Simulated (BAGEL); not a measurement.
# CH5FGeO (SMILES [CH3][GeH]([OH])[F]) at B3LYP/6-31G(d) (density fitting with cc-pvqz-jkfit, spherical functions)

What is the energy change on altering one bond length of CH5FGeO at B3LYP/6-31G* (density fitting with cc-pvqz-jkfit, spherical functions)? 

The results are computed with BAGEL 1.2.2.

2 further runs of the same task are left out: 1 that didn't finish, 1 set aside as unsound or not needed.

**1. The molecule**

CH5FGeO has 9 atoms, charge 0, and is taken as a singlet. SMILES: `[CH3][GeH]([OH])[F]`. The shape is that of a PBE0-D4/def2-TZVP optimisation. This is one conformer, not always the lowest.

Bond lengths: C1–Ge2 1.923 Å, Ge2–O3 1.766 Å, Ge2–F4 1.745 Å, C1–H5 1.090 Å, C1–H6 1.091 Å, C1–H7 1.090 Å, Ge2–H8 1.538 Å, O3–H9 0.960 Å. Some angles: C1–Ge2–O3 107.0°, C1–Ge2–F4 108.4°, O3–Ge2–F4 106.8°, C1–Ge2–H8 118.4°, O3–Ge2–H8 111.2°, F4–Ge2–H8 104.4°, Ge2–C1–H5 108.9°, Ge2–C1–H6 110.1°, Ge2–C1–H7 110.2°, Ge2–O3–H9 113.6°.

**2. A single-point energy at B3LYP/6-31G(d) (density fitting with cc-pvqz-jkfit, spherical functions)**

input.json reads:

```json
{ "bagel": [

{
  "title": "molecule",
  "basis": "6-31gs.json",
  "df_basis": "cc-pvqz-jkfit",
  "angstrom": "true",
  "geometry": [
    { "atom": "C", "xyz": [      -0.669000,       0.976900,      -0.584200 ] },
    { "atom": "Ge", "xyz": [       0.088300,      -0.643700,       0.121500 ] },
    { "atom": "O", "xyz": [       1.270000,      -0.170700,       1.345500 ] },
    { "atom": "F", "xyz": [       0.974400,      -1.438600,      -1.153800 ] },
    { "atom": "H", "xyz": [       0.138900,       1.624900,      -0.924600 ] },
    { "atom": "H", "xyz": [      -1.237900,       1.493500,       0.189700 ] },
    { "atom": "H", "xyz": [      -1.327100,       0.751300,      -1.423500 ] },
    { "atom": "H", "xyz": [      -0.865500,      -1.725100,       0.656800 ] },
    { "atom": "H", "xyz": [       1.716500,      -0.914700,       1.755500 ] }
  ]
},

{
  "title": "ks",
  "xc_func": "b3lyp"
},

{
  "title": "print",
  "file": "orbitals.molden",
  "orbitals": "true"
}

]}
```

The basis set 6-31G* is read from a file made from the Basis Set Exchange's data (not shown).

Run with:

```bash
$ BAGEL_NUM_THREADS=1 BAGEL input.json > input.out
```

The log of the run:

```text
* using 1 threads per process

  ===============================================================
  ===============================================================

  *** Geometry ***

  { "atom" : "C", "xyz" : [     -1.264227,      1.846073,     -1.103978 ] },
  { "atom" : "Ge", "xyz" : [      0.166863,     -1.216417,      0.229602 ] },
  { "atom" : "O", "xyz" : [      2.399952,     -0.322576,      2.542627 ] },
  { "atom" : "F", "xyz" : [      1.841349,     -2.718560,     -2.180366 ] },
  { "atom" : "H", "xyz" : [      0.262483,      3.070616,     -1.747241 ] },
  { "atom" : "H", "xyz" : [     -2.339292,      2.822306,      0.358481 ] },
  { "atom" : "H", "xyz" : [     -2.507856,      1.419751,     -2.690025 ] },
  { "atom" : "H", "xyz" : [     -1.635558,     -3.259967,      1.241172 ] },
  { "atom" : "H", "xyz" : [      3.243715,     -1.728532,      3.317414 ] },

  Number of auxiliary basis functions:      791

  Since a DF basis is specified, we compute 2- and 3-index integrals:
    o Being stored without compression. Storage requirement is 0.045 GB

  Number of basis functions:       84
  Number of electrons      :       60

    * METHOD: MOLECULE                             0.53

  *** Kohn-Sham DFT ***

    * Removing 16003 points whose weight is below 1.00e-10
    * Grid points: 118151

  === Nuclear Repulsion ===
   316.9900084177

       - DIIS with orbital gradients will be used.

  === KS iteration (b3lyp / 6-31gs.json) ===
      0      -2193.88388186          0.11728259           0.47
      1      -1969.51217350          0.23556354           0.42
      2      -2148.94007545          0.12191613           0.42
      3      -2155.27954825          0.21398879           0.44
      4      -2184.14951314          0.19057783           0.42
      5      -2181.29038686          0.19692358           0.42
      6      -2181.29668112          0.19724122           0.43
      7      -2170.78253431          0.20772013           0.42
      8      -2195.71615359          0.15422319           0.42
      9      -2288.02755555          0.06520686           0.42
     10      -2264.54462522          0.17549198           0.42
     11      -2290.64879634          0.09084640           0.42
     12      -2283.67571343          0.11284695           0.43
     13      -2291.93381014          0.05011362           0.42
     14      -2292.60282986          0.02771485           0.41
     15      -2292.76955934          0.02058686           0.42
     16      -2292.98191113          0.00516253           0.41
     17      -2292.99448210          0.00141381           0.42
     18      -2292.99543666          0.00043075           0.41
     19      -2292.99551123          0.00017995           0.42
     20      -2292.99552755          0.00003322           0.42
     21      -2292.99552799          0.00001146           0.42
     22      -2292.99552805          0.00000391           0.42
     23      -2292.99552805          0.00000148           0.42
     24      -2292.99552805          0.00000037           0.41
     25      -2292.99552805          0.00000009           0.40
     26      -2292.99552805          0.00000002           0.40
     27      -2292.99552805          0.00000001           0.42
    * SCF iteration converged.

    * Permanent dipole moment:
           (    0.591050,    -0.057376,    -0.373559) a.u.

    * METHOD: KS                                  12.25

    * METHOD: PRINT                                0.01

  ===============================================================
```

Run time: 13 s. Hardware: 1 thread of Intel Xeon 6975P-C (Granite Rapids), shared host; peak memory 0.53 GiB.

**3. The distorted shape**

dft.json reads:

```json
{ "bagel": [

{
  "title": "molecule",
  "basis": "6-31gs.json",
  "df_basis": "cc-pvqz-jkfit",
  "angstrom": true,
  "geometry": [
    { "atom": "C", "xyz": [      -1.377892,       1.612831,       0.436057 ] },
    { "atom": "Ge", "xyz": [      -0.620592,      -0.007769,       1.141757 ] },
    { "atom": "O", "xyz": [       0.561108,       0.465231,       2.365757 ] },
    { "atom": "F", "xyz": [       0.974400,      -1.438600,      -1.153800 ] },
    { "atom": "H", "xyz": [      -0.569992,       2.260831,       0.095657 ] },
    { "atom": "H", "xyz": [      -1.946792,       2.129431,       1.209957 ] },
    { "atom": "H", "xyz": [      -2.035992,       1.387231,      -0.403243 ] },
    { "atom": "H", "xyz": [      -1.574392,      -1.089169,       1.677057 ] },
    { "atom": "H", "xyz": [       1.007608,      -0.278769,       2.775757 ] }
  ]
},

{
  "title": "ks",
  "xc_func": "b3lyp"
},

{
  "title": "print",
  "file": "orbitals.molden",
  "orbitals": true
}

]}
```

The basis set 6-31G* is read from a file made from the Basis Set Exchange's data (not shown).

Run with:

```bash
$ BAGEL_NUM_THREADS=1 BAGEL dft.json > dft.out
```

The log of the run:

```text
* using 1 threads per process

  ===============================================================
  ===============================================================

  *** Geometry ***

  { "atom" : "C", "xyz" : [     -2.603839,      3.047809,      0.824028 ] },
  { "atom" : "Ge", "xyz" : [     -1.172749,     -0.014681,      2.157608 ] },
  { "atom" : "O", "xyz" : [      1.060340,      0.879159,      4.470633 ] },
  { "atom" : "F", "xyz" : [      1.841349,     -2.718560,     -2.180366 ] },
  { "atom" : "H", "xyz" : [     -1.077129,      4.272351,      0.180766 ] },
  { "atom" : "H", "xyz" : [     -3.678904,      4.024041,      2.286487 ] },
  { "atom" : "H", "xyz" : [     -3.847467,      2.621487,     -0.762019 ] },
  { "atom" : "H", "xyz" : [     -2.975170,     -2.058231,      3.169178 ] },
  { "atom" : "H", "xyz" : [      1.904103,     -0.526797,      5.245421 ] },

  Number of auxiliary basis functions:      791

  Since a DF basis is specified, we compute 2- and 3-index integrals:
    o Being stored without compression. Storage requirement is 0.045 GB

  Number of basis functions:       84
  Number of electrons      :       60

    * METHOD: MOLECULE                             0.53

  *** Kohn-Sham DFT ***

    * Removing 14724 points whose weight is below 1.00e-10
    * Grid points: 119430

  === Nuclear Repulsion ===
   269.3616385219

       - DIIS with orbital gradients will be used.

  === KS iteration (b3lyp / 6-31gs.json) ===
      0      -2176.54120484          0.12005620           0.49
      1      -1897.20188129          0.18215508           0.43
      2      -2177.13517800          0.12012720           0.43
      3      -2272.46799536          0.09432423           0.45
      4      -2091.09581280          0.25018239           0.43
      5      -2206.69925882          0.30455245           0.43
      6      -2238.18206900          0.31595488           0.44
      7      -2084.71123417          0.23990437           0.42
      8      -2273.34975413          0.11109299           0.44
      9      -2199.03979887          0.24737260           0.41
[... 16 lines of this table left out ...]
     26      -2292.83139853          0.00000016           0.42
     27      -2292.83139853          0.00000006           0.42
     28      -2292.83139853          0.00000004           0.42
     29      -2292.83139853          0.00000001           0.42
    * SCF iteration converged.

    * Permanent dipole moment:
           (    1.562918,    -1.085027,    -1.844447) a.u.

    * METHOD: KS                                  13.34

    * METHOD: PRINT                                0.01

  ===============================================================
```

Run time: 14 s. Hardware: 1 thread of Intel Xeon 6975P-C (Granite Rapids), shared host; peak memory 0.53 GiB.

**4. Results**

Level: B3LYP/6-31G* (density fitting with cc-pvqz-jkfit, spherical functions).

| quantity | value |
| --- | --- |
| first shape: total energy | -2292.99553 Eh |
| first shape: dipole moment | 1.78 D |
| first shape: HOMO energy | -8.34 eV |
| first shape: LUMO energy | 0.76 eV |
| first shape: HOMO–LUMO gap | 9.10 eV |
| distorted shape: total energy | -2292.83140 Eh |
| distorted shape: dipole moment | 6.74 D |
| distorted shape: HOMO energy | -6.23 eV |
| distorted shape: LUMO energy | -3.60 eV |
| distorted shape: HOMO–LUMO gap | 2.62 eV |
| energy change with the Ge2–F4 bond stretched from 1.745 to 3.140 Å | 4.466 eV |

In words: One bond (distorted shape) is far stretched, which a spin-restricted single reference describes badly; a broken-symmetry solution may lie lower. With the Ge2–F4 bond stretched from 1.745 to 3.140 Å the energy rises by 4.47 eV (431 kJ/mol). The first shape isn't relaxed at this level, so the change isn't measured from a minimum. A restricted reference can't describe the breaking bond well at this length.
